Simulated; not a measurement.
**B2FH5Sn: atomisation energy from a Python script**

How much energy holds B2FH5Sn together? Wanted for B2FH5Sn: an atomisation energy. SMILES: [BH2][SnH2][BH]F.

Computed with the Python package of the program. Level of theory: PBE0/def2-TZVP.

## 1. Starting point

Bond lengths: B1–Sn2 2.153 Å, Sn2–B3 2.215 Å, B3–F4 1.352 Å, B1–H5 1.242 Å, B1–H6 1.198 Å, Sn2–H7 1.780 Å, Sn2–H8 1.762 Å, B3–H9 1.237 Å. Angles: B1–Sn2–B3 108.3°, B1–Sn2–H7 109.5°, B1–Sn2–H8 110.7°, B3–Sn2–H7 110.3°, B3–Sn2–H8 110.2°, H7–Sn2–H8 107.8°, Sn2–B1–H5 120.7°, Sn2–B1–H6 124.2°, H5–B1–H6 115.1°, Sn2–B3–F4 121.6°, Sn2–B3–H9 117.7°, F4–B3–H9 120.7°.

The script holds or builds the structure itself.

## 2. Script

The input, b2fh5sn.py:

```python
"""Atomisation energy of B2FH5Sn at the given geometry."""

from collections import Counter

import dft
from ase import Atoms


def energy(molecule, charge=0, unpaired=0):
    calc = (
        molecule.calculation()
        .basis(gaussian="def2-TZVP")
        .functional("pbe0")
    )
    if charge:
        calc = calc.charge(charge)
    if unpaired:
        calc = calc.spin("collinear", total=unpaired)
    report = calc.run(threads=1).report
    if report["published_state_doubts"]:
        print("  doubts:", report["published_state_doubts"])
    return report["free_energy_ev"]


def main() -> None:
    atoms = Atoms(["B", "Sn", "B", "F", "H", "H", "H", "H", "H"], positions=[
        [-0.9589, 1.5341, -0.0095],
        [0.6851, 0.1881, -0.3557],
        [0.1509, -1.7924, 0.4795],
        [-0.8963, -2.5028, 0.0039],
        [-1.5513, 2.0689, -0.9608],
        [-1.3699, 1.8297, 1.0766],
        [2.1476, 0.8186, 0.4385],
        [1.0238, 0.0511, -2.0797],
        [0.8574, -2.2416, 1.3901],
    ])
    geometry = dft.Crystal.molecule_from_ase(atoms)

    # Hund ground states
    unpaired = {"B": 1, "Sn": 2, "F": 1, "H": 1}
    counts = Counter(site.symbol for site in geometry.cartesian_sites)
    atom_energy = {s: energy(dft.Crystal.molecule().atom(s, (0, 0, 0)), 0, unpaired[s]) for s in counts}
    whole = energy(geometry, 0, 0)
    for s, e in atom_energy.items():
        print(f"{s:2s} x{counts[s]}  {e:14.5f} eV")
    print(f"B2FH5Sn: {whole:.5f} eV")
    split = sum(counts[s] * e for s, e in atom_energy.items()) - whole
    print(f"atomisation energy (no zero-point term): {23.060548 * split:.1f} kcal/mol, {split / sum(counts.values()):.3f} eV an atom")


if __name__ == "__main__":
    main()
```

## 3. The calls as engine input

The engine receives this input (first run):

```yaml
crystal:
  periodic: [false, false, false]
  atoms:
    - { symbol: B, position_ang: [0.0, 0.0, 0.0] }
basis:
  gaussian:
    orbitals: def2-TZVP
hamiltonian:
  xc: pbe0
magnetization:
  spin_polarized: true
  initial_magnetization: 1.0
```

## 4. Running it

Run with:

```sh
> python b2fh5sn.py
```

The program printed:

```text
B  x2      -669.89743 eV
Sn x1     -5830.27616 eV
F  x1     -2712.32684 eV
H  x5       -13.63389 eV
B2FH5Sn: -9978.49189 eV
atomisation energy (no zero-point term): 644.0 kcal/mol, 3.103 eV an atom
```

It took 5.4 s on 1 thread of Arm Neoverse V2, shared host; peak memory 0.35 GiB.

## 5. Inputs of later runs

The engine's inputs for some of the other runs:

Run 3, against run 1:

```diff
@@ -4 +4 @@
-    - { symbol: B, position_ang: [0.0, 0.0, 0.0] }
+    - { symbol: F, position_ang: [0.0, 0.0, 0.0] }
```

Run 4, against run 1:

```diff
@@ -4 +4 @@
-    - { symbol: B, position_ang: [0.0, 0.0, 0.0] }
+    - { symbol: H, position_ang: [0.0, 0.0, 0.0] }
```

Run 5, against run 1:

```diff
@@ -4 +4,9 @@
-    - { symbol: B, position_ang: [0.0, 0.0, 0.0] }
+    - { symbol: B, position_ang: [-0.9589, 1.5341, -0.0095] }
+    - { symbol: Sn, position_ang: [0.6851, 0.1881, -0.3557] }
+    - { symbol: B, position_ang: [0.1509, -1.7924, 0.4795] }
+    - { symbol: F, position_ang: [-0.8963, -2.5028, 0.0039] }
+    - { symbol: H, position_ang: [-1.5513, 2.0689, -0.9608] }
+    - { symbol: H, position_ang: [-1.3699, 1.8297, 1.0766] }
+    - { symbol: H, position_ang: [2.1476, 0.8186, 0.4385] }
+    - { symbol: H, position_ang: [1.0238, 0.0511, -2.0797] }
+    - { symbol: H, position_ang: [0.8574, -2.2416, 1.3901] }
@@ -10,3 +17,0 @@
-magnetization:
-  spin_polarized: true
-  initial_magnetization: 1.0
```

Lines on the test bed's own set-up are left out of the output.

## 6. Run by run

The 5 runs, in the order started:

| run | system | unpaired or total moment | energy (eV) | <S²> | SCF cycles | CPU time (s) |
| --- | --- | --- | --- | --- | --- | --- |
| 1 | B | 1 | -669.8974 | 0.75 | 12 | 0.13 |
| 2 | Sn | 2 | -5830.2762 | 2.00 | 24 | 0.88 |
| 3 | F | 1 | -2712.3268 | 0.75 | 13 | 0.14 |
| 4 | H | 1 | -13.6339 | 0.75 | 8 | 0.04 |
| 5 | B2FH5Sn | not set | -9978.4919 | 0.00 | 15 | 3.7 |

Totals carry meaning only in balanced differences at one level of theory.

## 7. Outcome

| quantity | value |
| --- | --- |
| atomisation energy, no zero point | 644.0 kcal/mol |
| runs compared | 5 |

In words: Zero-point motion and spin-orbit terms of the atoms are left out, and both would lower it. 644.0 kcal/mol from the electronic energies, without the zero-point term. The geometry is a force-field or estimated start, not a minimum of this method, and the basis set is short of its limit. All parts are taken at fixed geometry, without zero-point energy. def2 sets replace the cores of elements past krypton by effective core potentials. The spin-orbit lowering of heavy atoms is left out.
